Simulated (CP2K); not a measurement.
**C3H7NSi (SMILES C/C=C1\N[SiH2]1) at AM1**

Aim: the energy change on altering one bond length of C3H7NSi at AM1, from 2 runs. 

The results are computed with CP2K 2026.2.

4 further runs of the same task are left out: 4 set aside as unsound or not needed.

## 1. The system as given

The species is C3H7NSi (12 atoms), meant as a singlet with charge 0. As SMILES, `C/C=C1\N[SiH2]1`. Geometry: a rough force-field guess.

Bond lengths: C1–C2 1.428 Å, C2–C3 1.314 Å, C3–N4 1.330 Å, C3–Si5 1.756 Å, N4–Si5 1.682 Å, C1–H6 1.124 Å, C1–H7 1.128 Å, C1–H8 1.064 Å, C2–H9 1.117 Å, N4–H10 0.984 Å, Si5–H11 1.457 Å, Si5–H12 1.496 Å. Some angles: C1–C2–C3 123.4°, C2–C3–N4 145.9°, C2–C3–Si5 149.4°, N4–C3–Si5 64.3°, C3–N4–Si5 70.2°, C3–Si5–N4 45.4°, C1–C2–H9 114.3°, C3–C2–H9 122.3°, C2–C1–H6 113.7°, C2–C1–H7 113.4°.

## 2. Energy and forces at AM1

calc.inp reads:

```
&GLOBAL
  PROJECT_NAME calc
  RUN_TYPE ENERGY_FORCE
  PRINT_LEVEL MEDIUM
&END GLOBAL
&FORCE_EVAL
  METHOD Quickstep
  &DFT
    CHARGE 0
    MULTIPLICITY 1
    &QS
      METHOD AM1
      EPS_DEFAULT 1.0E-10
      &SE
        &COULOMB
          CUTOFF [angstrom] 50
          RC_RANGE [angstrom] 0
        &END COULOMB
        &EXCHANGE
          CUTOFF [angstrom] 50
          RC_RANGE [angstrom] 0
        &END EXCHANGE
      &END SE
    &END QS
    &POISSON
      PERIODIC NONE
      POISSON_SOLVER ANALYTIC
    &END POISSON
    &SCF
      SCF_GUESS ATOMIC
      EPS_SCF 1.0E-07
      MAX_SCF 80
      ADDED_MOS 8
      &DIAGONALIZATION
        ALGORITHM STANDARD
      &END DIAGONALIZATION
      &MIXING
        METHOD DIRECT_P_MIXING
        ALPHA 0.4
      &END MIXING
    &END SCF
    # extra output
    &PRINT
      &MOMENTS
        PERIODIC F
        REFERENCE COM
        MAX_MOMENT 1
      &END MOMENTS
      &MO ON
        ENERGIES T
        OCCUPATION_NUMBERS T
        NDIGITS 6
        &EACH
          QS_SCF 0
        &END EACH
        ADD_LAST NUMERIC
      &END MO
      &HIRSHFELD OFF
      &END HIRSHFELD
    &END PRINT
  &END DFT
  # atoms, cell and kinds
  &SUBSYS
    # box in angstrom
    &CELL
      ABC [angstrom] 15.1 13.9 13.8
      PERIODIC NONE
    &END CELL
    &COORD
      UNIT bohr
      C     -2.6966392     1.3407607     2.1652482
      C     -0.5287454    -0.2373496     1.8572228
      C      0.5723980    -0.6366487    -0.3312690
      N      0.6933405     0.0296687    -2.7512523
      Si     3.0088219    -2.0452506    -2.0894702
      H     -2.3780314     2.9861452     3.4691592
      H     -3.3266739     2.2752303     0.3567803
      H     -4.3012056     0.3594259     2.8755962
      H      0.1678077    -1.1147494     3.6458486
      H      1.1359144     1.8254754    -2.9466499
      H      2.4666595    -4.3407009    -3.5084655
      H      5.3320512    -0.5463198    -2.6784978
    &END COORD
    &TOPOLOGY
      &CENTER_COORDINATES
      &END CENTER_COORDINATES
    &END TOPOLOGY
  &END SUBSYS
  # extra output
  &PRINT
    &FORCES ON
    &END FORCES
  &END PRINT
&END FORCE_EVAL
```

Command:

```
$ OMP_NUM_THREADS=1 cp2k.psmp -i calc.inp > calc.out 2>&1
```

Standard output:

```text
CP2K| version string:                                       CP2K version 2026.2
[...]
 GLOBAL| Method name                                                        CP2K
[...]
 GLOBAL| Run type                                                   ENERGY_FORCE
[...]
                             - Atoms:                                         12
[...]
                             - Spherical basis functions:                     27
[...]
 Number of electrons:                                                         28
[...]
     1 P_Mix/Diag. 0.40E+00    0.0     0.81791163       -20.2588993875 -2.03E+01
[...]
    22 DIIS/Diag.  0.23E-07    0.0     0.00000006       -28.2466864564  1.42E-14
  *** SCF run converged in    22 steps ***
  Core-core repulsion energy [eV]:                           1984.51168667413845
  Core Hamiltonian energy [eV]:                             -1189.31361325418175
  Two-electron integral energy [eV]:                        -3127.65900252133360
  Electronic energy [eV]:                                   -2753.14311451484900
  Total energy [eV]:                                         -768.63142784071033
  Atomic reference energy [eV]:                               771.27920249644524
  Heat of formation [kcal/mol]:                                61.05913893436953
[...]
 SE_DIPOLE| Moment [Debye]         -1.65857052      -0.06163917      -1.20641649
 SE_DIPOLE| Derivative [a.u.]       0.00000000       0.00000000       0.00000000
 ENERGY| Total FORCE_EVAL ( QS ) energy [hartree]            -28.246686456393434
 FORCES| Atomic forces [hartree/bohr]
 FORCES|   Atom     x               y               z               |f|
 FORCES|      1 -1.60920859E-02  5.74328242E-02 -1.00631028E-02   6.04876067E-02
 FORCES|      2  1.33528028E-02 -1.32725100E-02  1.83505639E-02   2.62906839E-02
 FORCES|      3  2.74888380E-02 -3.90024086E-02  7.59312543E-02   8.96793146E-02
 FORCES|      4 -4.98105340E-02  7.13901978E-02 -7.18775067E-02   1.12889440E-01
 FORCES|      5  5.01084777E-02 -3.61969506E-02 -1.76644930E-02   6.42892921E-02
 FORCES|      6  6.11553528E-03 -1.54117961E-03  4.22245118E-03   7.58973652E-03
 FORCES|      7  2.38767847E-03 -3.40485209E-03 -2.62791451E-03   4.91934558E-03
 FORCES|      8 -3.03171912E-02 -2.42880368E-02  1.53004086E-02   4.17509679E-02
 FORCES|      9 -4.60129249E-04 -2.45443590E-03 -1.05427947E-02   1.08345048E-02
 FORCES|     10 -1.50167090E-02  1.70441514E-02 -1.86394622E-02   2.93842509E-02
 FORCES|     11  1.00788394E-02 -8.03207868E-03  4.28222657E-03   1.35806758E-02
 FORCES|     12  2.16447776E-03 -1.76747211E-02  1.33283695E-02   2.22424407E-02
 FORCES| Sum    -2.35922393E-16  6.93889390E-17 -2.16493490E-15
[...]
```

Wall time 0.93 s (1 thread of Intel Xeon 6975P-C (Granite Rapids), shared host); peak memory 0.18 GiB.

## 3. The distorted shape

qs.inp reads:

```
&FORCE_EVAL
    METHOD QS
    &DFT
        ! Quickstep
        &QS
            METHOD AM1
            EPS_DEFAULT 1.0E-10
            &SE
                &COULOMB
                    CUTOFF [angstrom] 50
                    RC_RANGE [angstrom] 0
                &END
                &EXCHANGE
                    CUTOFF [angstrom] 50
                    RC_RANGE [angstrom] 0
                &END
            &END
        &END
        &POISSON
            PERIODIC NONE
            POISSON_SOLVER ANALYTIC
        &END
        &SCF
            SCF_GUESS ATOMIC
            EPS_SCF 1.0E-07
            MAX_SCF 80
            ADDED_MOS 8
            &DIAGONALIZATION
                ALGORITHM STANDARD
            &END
            &MIXING
                METHOD DIRECT_P_MIXING
                ALPHA 0.4
            &END
        &END
        &PRINT
            &MOMENTS
                PERIODIC F
                REFERENCE COM
                MAX_MOMENT 1
            &END
            &MO ON
                ENERGIES T
                OCCUPATION_NUMBERS T
                NDIGITS 6
                &EACH
                    QS_SCF 0
                &END
                ADD_LAST NUMERIC
            &END
            &HIRSHFELD OFF
            &END
        &END
    &END
    &SUBSYS
        ! vacuum box
        &CELL
            ABC 15.1 14 13.8
            PERIODIC NONE
        &END
        &COORD
            UNIT bohr
            C     -2.7284886     1.1762846     2.0349062
            C     -0.5605948    -0.4018257     1.7268809
            C      0.5405486    -0.8011248    -0.4616110
            N      0.6614911    -0.1348074    -2.8815942
            Si     2.9769725    -2.2097267    -2.2198121
            H     -2.3780314     2.9861452     3.4691592
            H     -3.3585233     2.1107542     0.2264383
            H     -4.3330551     0.1949498     2.7452543
            H      0.1359582    -1.2792255     3.5155066
            H      1.1040649     1.6609993    -3.0769919
            H      2.4348101    -4.5051770    -3.6388075
            H      5.3002018    -0.7107959    -2.8088398
        &END
        &TOPOLOGY
            &CENTER_COORDINATES
            &END
        &END
    &END
    &PRINT
        &FORCES ON
        &END
    &END
&END

&GLOBAL
    PROJECT_NAME qs
    RUN_TYPE ENERGY_FORCE
    PRINT_LEVEL MEDIUM
&END
```

Command:

```
$ OMP_NUM_THREADS=1 cp2k.psmp qs.inp > qs.out
```

Standard output:

```text
CP2K| version string:                                       CP2K version 2026.2
[...]
 GLOBAL| Method name                                                        CP2K
[...]
 GLOBAL| Run type                                                   ENERGY_FORCE
[...]
                             - Atoms:                                         12
[...]
                             - Spherical basis functions:                     27
[...]
 Number of electrons:                                                         28
[...]
     1 P_Mix/Diag. 0.40E+00    0.0     0.81795897       -20.2996618917 -2.03E+01
[...]
    22 DIIS/Diag.  0.26E-07    0.0     0.00000007       -28.2407455035 -7.11E-15
  *** SCF run converged in    22 steps ***
  Core-core repulsion energy [eV]:                           1979.31024387437151
  Core Hamiltonian energy [eV]:                             -1188.36469025578413
  Two-electron integral energy [eV]:                        -3118.83063981832629
  Electronic energy [eV]:                                   -2747.78001016494727
  Total energy [eV]:                                         -768.46976629057599
  Atomic reference energy [eV]:                               771.27920249644524
  Heat of formation [kcal/mol]:                                64.78714313918925
[...]
 SE_DIPOLE| Moment [Debye]         -1.66656674      -0.05473083      -1.19950899
 SE_DIPOLE| Derivative [a.u.]       0.00000000       0.00000000       0.00000000
 ENERGY| Total FORCE_EVAL ( QS ) energy [hartree]            -28.240745503482458
 FORCES| Atomic forces [hartree/bohr]
 FORCES|   Atom     x               y               z               |f|
 FORCES|      1 -8.71566428E-03  9.07342419E-02  1.65577110E-02   9.26435278E-02
 FORCES|      2  1.11052257E-02 -8.90943408E-03  2.10804613E-02   2.54379619E-02
 FORCES|      3  2.74546782E-02 -3.89301673E-02  7.56200470E-02   8.93739827E-02
 FORCES|      4 -4.97231786E-02  7.14245711E-02 -7.17743123E-02   1.12806985E-01
 FORCES|      5  5.00309232E-02 -3.62282411E-02 -1.76758187E-02   6.42496171E-02
 FORCES|      6 -2.72363389E-03 -4.45382007E-02 -3.03131842E-02   5.39440325E-02
 FORCES|      7  3.68851652E-03 -1.97352904E-03  1.28557253E-03   4.37637609E-03
 FORCES|      8 -2.78332140E-02 -2.04919860E-02  1.68252374E-02   3.84408365E-02
 FORCES|      9 -4.97140063E-04 -2.44488687E-03 -1.05629121E-02   1.08535585E-02
 FORCES|     10 -1.50315635E-02  1.70646915E-02 -1.86599001E-02   2.94167210E-02
 FORCES|     11  1.00814637E-02 -8.02957910E-03  4.28258438E-03   1.35812584E-02
 FORCES|     12  2.16358710E-03 -1.76774803E-02  1.33345138E-02   2.22482286E-02
 FORCES| Sum     7.77156117E-16 -6.93889390E-17 -8.32667268E-16
[...]
```

Wall time 0.91 s (1 thread of Intel Xeon 6975P-C (Granite Rapids), shared host); peak memory 0.18 GiB.

## 4. Outcome

At AM1:

```
                                                         quantity          value
                                        first shape: total energy   -28.24669 Eh
                                       first shape: dipole moment         2.05 D
                                         first shape: HOMO energy       -8.62 eV
                                         first shape: LUMO energy       -0.06 eV
                                       first shape: HOMO–LUMO gap        8.56 eV
           first shape: heat of formation at this unrelaxed shape  61.1 kcal/mol
                            first shape: largest force on an atom     5.805 eV/Å
                                    distorted shape: total energy   -28.24075 Eh
                                   distorted shape: dipole moment         2.05 D
                                     distorted shape: HOMO energy       -8.61 eV
                                     distorted shape: LUMO energy       -0.06 eV
                                   distorted shape: HOMO–LUMO gap        8.54 eV
       distorted shape: heat of formation at this unrelaxed shape  64.8 kcal/mol
                        distorted shape: largest force on an atom     5.801 eV/Å
energy change with the C1–H6 bond stretched from 1.124 to 1.236 Å       0.162 eV
```

In words: With the C1–H6 bond stretched from 1.124 to 1.236 Å the energy rises by 0.16 eV (3.7 kcal/mol). The first shape isn't relaxed at this level, so the change isn't measured from a minimum. The largest force (first shape) is 5.81 eV/Å: the shape isn't a stationary point for this species at this level.
